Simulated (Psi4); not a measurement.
# HF/pcseg-3 (density fitting, sweep point 4) run of GeH3F (fluorogermane), part 2 of 2

Psi4 1.11. The steps go on from the part before.

## 3. The doublet cation at the same level

run.py

```python
import psi4

psi4.set_memory(1600000000)
psi4.set_num_threads(1)
psi4.core.set_output_file('output.dat', False)

molecule = psi4.geometry("""
1 2
F     -1.97759839     0.89629710     2.19623970
Ge     0.12887932    -0.07861261    -0.13757206
H      2.51522547    -0.96753978     1.24457363
H     -1.18637006    -2.22609737    -1.57074035
H      0.61434996     2.23667984    -1.81054660
units au
symmetry c1
""")

psi4.set_options({
    'basis': 'pcseg-3',
    'reference': 'uhf',
    'puream': True,
    'scf_type': 'df',
    'maxiter': 150,
})

result = psi4.energy('hf')
print(f'total energy {result:.8f} hartree = {result * 27.211386:.5f} eV')
```

Command:

```bash
python run.py
```

output.dat:

```text
=> Loading Basis Set <=

    Name: PCSEG-3
    Role: ORBITAL
    Keyword: BASIS

         ---------------------------------------------------------
                                   SCF
                              UHF Reference
                        1 Threads,   1525 MiB Core
         ---------------------------------------------------------

  ==> Geometry <==

    Molecular point group: c1
    Full point group: C1

    Geometry (in Bohr), charge = 1, multiplicity = 2:

       Center              X                  Y                   Z               Mass
    ------------   -----------------  -----------------  -----------------  -----------------
         F           -1.705709100133     0.789435469416     1.889785782339    18.998403162730
         GE           0.400768609867    -0.185474240584    -0.444025977661    73.921177761000
         H            2.787114759867    -1.074401410584     0.938119712339     1.007825032230
         H           -0.914480770133    -2.332959000584    -1.877194267661     1.007825032230
         H            0.886239249867     2.129818209416    -2.117000517661     1.007825032230

  Running in c1 symmetry.

  Rotational constants: A =      2.57310  B =      0.33096  C =      0.33096 [cm^-1]
  Rotational constants: A =  77139.63264  B =   9921.99571  C =   9921.84621 [MHz]
  Nuclear repulsion =  126.699030089755894

  Charge       = 1
  Multiplicity = 2
  Electrons    = 43
  Nalpha       = 22
  Nbeta        = 21

  ==> Algorithm <==

  SCF Algorithm Type is DF.
  DIIS enabled.
  MOM disabled.
  Fractional occupation disabled.
  Guess Type is SAD.
  Energy threshold   = 1.00e-06
  Density threshold  = 1.00e-06
  Integral threshold = 1.00e-12

  ==> Primary Basis <==

  Basis Set: PCSEG-3
    Blend: PCSEG-3
    Number of shells: 69
    Number of basis functions: 227
    Number of Cartesian functions: 274
    Spherical Harmonics?: true
    Max angular momentum: 4

   => Loading Basis Set <=

    Name: (PCSEG-3 AUX)
    Role: JKFIT
    Keyword: DF_BASIS_SCF

  ==> Integral Setup <==

  DFHelper Memory: AOs need 0.162 GiB; user supplied 1.118 GiB.
  SCF_SUBTYPE=INCORE selected. In-core MEM_DF algorithm will be used.
  Using in-core AOs.

  ==> MemDFJK: Density-Fitted J/K Matrices <==

    J tasked:                   Yes
    K tasked:                   Yes
    wK tasked:                   No
    Memory [MiB]:              1144
    Algorithm:                 Core
    Schwarz Cutoff:           1E-12
    Mask sparsity (%):       3.0740
    Fitting Condition:        1E-10

   => Auxiliary Basis Set <=

  Basis Set: (PCSEG-3 AUX)
    Blend: DEF2-UNIVERSAL-JKFIT
    Number of shells: 103
    Number of basis functions: 397
    Number of Cartesian functions: 524
    Spherical Harmonics?: true
    Max angular momentum: 5

  Minimum eigenvalue in the overlap matrix is 1.5978340074E-04.
  Reciprocal condition number of the overlap matrix is 2.1020797025E-05.
    Using symmetric orthogonalization.

  ==> Pre-Iterations <==

  SCF Guess: Superposition of Atomic Densities via on-the-fly atomic UHF (no occupation information).

   -------------------------
    Irrep   Nso     Nmo
   -------------------------
     A        227     227
   -------------------------
    Total     227     227
   -------------------------

  ==> Iterations <==

                           Total Energy        Delta E     RMS |[F,P]|

   @DF-UHF iter SAD: -2172.43254674389436   -2.17243e+03   0.00000e+00
   @DF-UHF iter   1: -2175.11725185735850   -2.68471e+00   1.08749e-02 DIIS/ADIIS
   @DF-UHF iter   2: -2175.57170610126695   -4.54454e-01   9.48698e-03 DIIS/ADIIS
   @DF-UHF iter   3: -2176.18769323455626   -6.15987e-01   4.24034e-04 DIIS/ADIIS
   @DF-UHF iter   4: -2176.19504208027001   -7.34885e-03   2.36555e-04 DIIS/ADIIS
   @DF-UHF iter   5: -2176.19700586040972   -1.96378e-03   1.11893e-04 DIIS/ADIIS
   @DF-UHF iter   6: -2176.19899664760032   -1.99079e-03   8.92742e-05 DIIS
   @DF-UHF iter   7: -2176.20051166767871   -1.51502e-03   6.60801e-05 DIIS
   @DF-UHF iter   8: -2176.20195436456243   -1.44270e-03   2.94127e-05 DIIS
   @DF-UHF iter   9: -2176.20217323693214   -2.18872e-04   8.26079e-06 DIIS
   @DF-UHF iter  10: -2176.20217788462196   -4.64769e-06   5.65979e-06 DIIS
   @DF-UHF iter  11: -2176.20218066029338   -2.77567e-06   4.27818e-06 DIIS
   @DF-UHF iter  12: -2176.20218197995973   -1.31967e-06   2.00458e-06 DIIS
   @DF-UHF iter  13: -2176.20218277050208   -7.90542e-07   1.40850e-06 DIIS
   @DF-UHF iter  14: -2176.20218339059284   -6.20091e-07   1.37598e-06 DIIS
   @DF-UHF iter  15: -2176.20218314799376    2.42599e-07   1.38001e-06 DIIS
   @DF-UHF iter  16: -2176.20218168226893    1.46572e-06   1.34140e-06 DIIS
   @DF-UHF iter  17: -2176.20217265255133    9.02972e-06   1.17798e-06 DIIS
   @DF-UHF iter  18: -2176.20216911901252    3.53354e-06   1.12430e-06 DIIS
   @DF-UHF iter  19: -2176.20216784499280    1.27402e-06   1.05259e-06 DIIS
   @DF-UHF iter  20: -2176.20215703041958    1.08146e-05   1.87280e-06 DIIS
   @DF-UHF iter  21: -2176.20215682460321    2.05816e-07   1.63911e-06 DIIS
   @DF-UHF iter  22: -2176.20215563208512    1.19252e-06   1.42959e-06 DIIS
   @DF-UHF iter  23: -2176.20215548700980    1.45075e-07   1.08405e-06 DIIS
   @DF-UHF iter  24: -2176.20215550765170   -2.06419e-08   6.46881e-07 DIIS
  Energy and wave function converged.

  ==> Post-Iterations <==

   @Spin Contamination Metric:   6.646142612E-02
   @S^2 Expected:                7.500000000E-01
   @S^2 Observed:                8.164614261E-01
   @S   Expected:                5.000000000E-01
   @S   Observed:                5.000000000E-01

    Orbital Energies [Eh]
    ---------------------

    Alpha Occupied:

       1A   -405.448483     2A    -52.391563     3A    -46.480568
       4A    -46.477892     5A    -46.477133     6A    -26.501087
       7A     -7.506170     8A     -5.490292     9A     -5.480841
      10A     -5.479087    11A     -1.973461    12A     -1.967213
      13A     -1.959479    14A     -1.958926    15A     -1.954080
      16A     -1.770335    17A     -1.079159    18A     -0.917133
      19A     -0.882899    20A     -0.862557    21A     -0.846156
      22A     -0.758966

    Alpha Virtual:

      23A     -0.142532    24A     -0.119807    25A     -0.092743
      26A     -0.091999    27A     -0.058173    28A     -0.039731
      29A     -0.020467    30A      0.029853    31A      0.030105
      32A      0.041371    33A      0.061253    34A      0.080713
      35A      0.126836    36A      0.156342    37A      0.181039
      38A      0.191118    39A      0.226681    40A      0.227554
      41A      0.232936    42A      0.247371    43A      0.306748
      44A      0.317358    45A      0.363605    46A      0.414095
      47A      0.438939    48A      0.453021    49A      0.472673
      50A      0.482976    51A      0.486205    52A      0.582571
      53A      0.595188    54A      0.608511    55A      0.620321
      56A      0.626217    57A      0.638539    58A      0.661796
      59A      0.811719    60A      0.864506    61A      0.879277
      62A      0.907667    63A      0.916451    64A      0.970188
      65A      1.034832    66A      1.061400    67A      1.092689
      68A      1.097536    69A      1.143637    70A      1.145609
      71A      1.157323    72A      1.191314    73A      1.204276
      74A      1.220866    75A      1.413385    76A      1.440636
      77A      1.441070    78A      1.514510    79A      1.535628
      80A      1.541797    81A      1.547490    82A      1.593057
      83A      1.600458    84A      1.631606    85A      1.832187
      86A      1.846022    87A      1.856919    88A      1.858761
      89A      1.926054    90A      1.954034    91A      2.048098
      92A      2.062302    93A      2.103245    94A      2.170756
      95A      2.182688    96A      2.247708    97A      2.272562
      98A      2.311286    99A      2.320724   100A      2.346558
     101A      2.366478   102A      2.378276   103A      2.402413
     104A      2.467812   105A      2.554444   106A      2.565003
     107A      2.583496   108A      2.687860   109A      2.703300
     110A      2.904282   111A      2.917655   112A      2.927199
     113A      3.005301   114A      3.027033   115A      3.041549
     116A      3.141098   117A      3.182719   118A      3.183742
     119A      3.414555   120A      3.440796   121A      3.467225
     122A      3.506618   123A      3.559724   124A      3.577859
     125A      3.793501   126A      3.794309   127A      3.803920
     128A      3.864414   129A      3.928949   130A      3.956297
     131A      3.991748   132A      3.992202   133A      4.006680
     134A      4.298858   135A      4.301455   136A      4.358341
     137A      4.437930   138A      4.477807   139A      4.544519
     140A      4.564866   141A      4.569561   142A      4.940424
     143A      4.947412   144A      5.047948   145A      5.087125
     146A      5.099342   147A      5.125684   148A      5.133240
     149A      5.222188   150A      5.236129   151A      5.479018
     152A      5.973282   153A      5.982907   154A      6.078764
     155A      7.496747   156A      7.529965   157A      7.552884
     158A      7.589269   159A      7.686790   160A      7.719051
     161A      7.816904   162A      7.876031   163A      7.877876
     164A      7.949951   165A      8.005380   166A      8.011270
     167A      8.052077   168A      8.082091   169A      8.160751
     170A      8.538861   171A      8.542607   172A      8.542903
     173A      8.556001   174A      8.605672   175A      8.608289
     176A      8.641226   177A      8.645206   178A      8.656461
     179A      8.897491   180A      8.897767   181A      9.054408
     182A      9.061661   183A      9.069379   184A      9.184139
     185A      9.194247   186A      9.198896   187A      9.209963
     188A      9.284812   189A      9.308509   190A      9.346999
     191A      9.348501   192A      9.381384   193A      9.383206
     194A      9.450556   195A      9.492061   196A      9.525252
     197A      9.721273   198A      9.750028   199A      9.802096
     200A      9.895136   201A      9.967343   202A     10.058107
     203A     10.110967   204A     10.156311   205A     11.191658
     206A     11.867643   207A     11.892496   208A     12.048414
     209A     12.048598   210A     12.509487   211A     12.516302
     212A     12.682930   213A     19.349221   214A     19.358162
     215A     19.369688   216A     19.378721   217A     19.532696
     218A     19.532762   219A     19.792676   220A     19.796287
     221A     19.957773   222A     27.571478   223A     27.571490
     224A     27.712125   225A     27.718369   226A     27.820430
     227A     57.182810

    Beta Occupied:

       1A   -405.448447     2A    -52.391246     3A    -46.477703
       4A    -46.477177     5A    -46.477098     6A    -26.497180
       7A     -7.505777     8A     -5.481908     9A     -5.481848
      10A     -5.479440    11A     -1.969851    12A     -1.959789
      13A     -1.957552    14A     -1.955990    15A     -1.955036
      16A     -1.759807    17A     -0.999385    18A     -0.867351
      19A     -0.837669    20A     -0.830289    21A     -0.719708

    Beta Virtual:

      22A     -0.410801    23A     -0.139224    24A     -0.109075
      25A     -0.080860    26A     -0.067886    27A     -0.046776
      28A     -0.039735    29A      0.014951    30A      0.032874
      31A      0.044933    32A      0.046977    33A      0.082807
      34A      0.087469    35A      0.129442    36A      0.158438
      37A      0.191507    38A      0.192987    39A      0.228520
      40A      0.232498    41A      0.233740    42A      0.266055
      43A      0.325292    44A      0.328316    45A      0.396947
      46A      0.446462    47A      0.454164    48A      0.456737
      49A      0.474719    50A      0.492092    51A      0.494814
      52A      0.594522    53A      0.596582    54A      0.619110
      55A      0.621279    56A      0.629707    57A      0.656553
      58A      0.666382    59A      0.816271    60A      0.874685
      61A      0.879088    62A      0.916089    63A      0.916797
      64A      0.990344    65A      1.039085    66A      1.066209
      67A      1.105574    68A      1.108274    69A      1.153846
      70A      1.154768    71A      1.158935    72A      1.207100
      73A      1.211818    74A      1.229008    75A      1.427882
      76A      1.444695    77A      1.459689    78A      1.528127
      79A      1.557243    80A      1.560135    81A      1.563897
      82A      1.600709    83A      1.619768    84A      1.637801
      85A      1.845344    86A      1.855075    87A      1.871468
      88A      1.877094    89A      1.949875    90A      1.961811
      91A      2.053678    92A      2.069196    93A      2.112194
      94A      2.184650    95A      2.188728    96A      2.263427
      97A      2.283694    98A      2.319360    99A      2.323194
     100A      2.345511   101A      2.374155   102A      2.387407
     103A      2.403858   104A      2.479007   105A      2.561530
     106A      2.573342   107A      2.587330   108A      2.713023
     109A      2.716665   110A      2.914433   111A      2.924924
     112A      2.935088   113A      3.013975   114A      3.032632
     115A      3.052258   116A      3.143639   117A      3.188119
     118A      3.189674   119A      3.418400   120A      3.450780
     121A      3.486458   122A      3.511106   123A      3.567338
     124A      3.578963   125A      3.794740   126A      3.798666
     127A      3.803515   128A      3.866231   129A      3.928945
     130A      3.958339   131A      3.994855   132A      3.995526
     133A      4.005446   134A      4.301780   135A      4.303422
     136A      4.369771   137A      4.454142   138A      4.479967
     139A      4.559638   140A      4.567290   141A      4.572319
     142A      4.946020   143A      4.951578   144A      5.078091
     145A      5.120486   146A      5.130525   147A      5.134756
     148A      5.156876   149A      5.220885   150A      5.236031
     151A      5.490319   152A      5.990684   153A      6.007907
     154A      6.079122   155A      7.521607   156A      7.555880
     157A      7.577847   158A      7.614335   159A      7.690542
     160A      7.721431   161A      7.838721   162A      7.899523
     163A      7.900804   164A      7.969616   165A      8.030713
     166A      8.036452   167A      8.056317   168A      8.086685
     169A      8.159215   170A      8.539743   171A      8.543979
     172A      8.544238   173A      8.556976   174A      8.606491
     175A      8.608894   176A      8.642131   177A      8.645146
     178A      8.656807   179A      8.904440   180A      8.904895
     181A      9.060310   182A      9.063193   183A      9.070666
     184A      9.184354   185A      9.194574   186A      9.199439
     187A      9.210219   188A      9.286016   189A      9.309589
     190A      9.347478   191A      9.349025   192A      9.382298
     193A      9.385024   194A      9.452823   195A      9.493337
     196A      9.526158   197A      9.723422   198A      9.752143
     199A      9.803983   200A      9.898707   201A      9.967823
     202A     10.061396   203A     10.113003   204A     10.157513
     205A     11.192419   206A     11.871640   207A     11.896470
     208A     12.050877   209A     12.051048   210A     12.512525
     211A     12.516274   212A     12.684076   213A     19.351293
     214A     19.360293   215A     19.371693   216A     19.380794
     217A     19.532598   218A     19.532696   219A     19.795223
     220A     19.798777   221A     19.957590   222A     27.574972
     223A     27.575450   224A     27.715487   225A     27.718445
     226A     27.821342   227A     57.184963

    Final Occupation by Irrep:
              A
    DOCC [    21 ]
    SOCC [     1 ]
    NA   [    22 ]
    NB   [    21 ]

  @DF-UHF Final Energy: -2176.20215550765170

   => Energetics <=

    Nuclear Repulsion Energy =            126.6990300897558939
    One-Electron Energy =               -3277.6085309161389887
    Two-Electron Energy =                 974.7073453187315408
    Total Energy =                      -2176.2021555076516961

  UHF NO Occupations:
  HONO-2 :   20  A 1.9990576
  HONO-1 :   21  A 1.9678151
  HONO-0 :   22  A 1.0000000
  LUNO+0 :   23  A 0.0321849
  LUNO+1 :   24  A 0.0009424
  LUNO+2 :   25  A 0.0005427
  LUNO+3 :   26  A 0.0000273

Computation Completed

Properties will be evaluated at   0.000000,   0.000000,   0.000000 [a0]

Properties computed using the SCF density matrix

 Multipole Moments:

 ------------------------------------------------------------------------------------
     Multipole            Electronic (a.u.)      Nuclear  (a.u.)        Total (a.u.)
 ------------------------------------------------------------------------------------

 L = 1.  Multiply by 2.5417464519 to convert [e a0] to [Debye]
 Dipole X            :          0.9459163            0.2320869            1.1780031
 Dipole Y            :         -0.9117579           -0.1077987           -1.0195565
 Dipole Z            :         -0.8327559           -0.2568343           -1.0895902
 Magnitude           :                                                    1.9011559

 ------------------------------------------------------------------------------------

	total time  =          5 seconds =       0.08 minutes
```

On the terminal:

```text
total energy -2176.20215551 hartree = -59217.47687 eV
```

It took 5.7 s on 1 thread of AMD EPYC 9R45 (Zen 5), shared host; peak memory 0.43 GiB.

## 4. Results

This closing draws on all 2 parts.

Level: HF/pcseg-3 (density fitting, sweep point 4).

| quantity | value |
| --- | --- |
| singlet GeH3F: total energy | -2176.65024 Eh |
| singlet GeH3F: dipole moment | 2.39 D |
| singlet GeH3F: HOMO energy | -13.25 eV |
| singlet GeH3F: LUMO energy | 1.92 eV |
| singlet GeH3F: HOMO–LUMO gap | 15.17 eV |
| doublet cation: total energy | -2176.20216 Eh |
| doublet cation: HOMO energy (highest over α and β) | -19.58 eV |
| doublet cation: LUMO energy (lowest over α and β) | -11.18 eV |
| doublet cation: ⟨S²⟩ | 0.816 |
| vertical ionisation energy (to the doublet cation) | 12.193 eV |

In words: Removing an electron at fixed nuclei costs 12.19 eV (1176 kJ/mol). The negative HOMO energy of the first species, 13.25 eV, lies 1.05 eV above that difference.
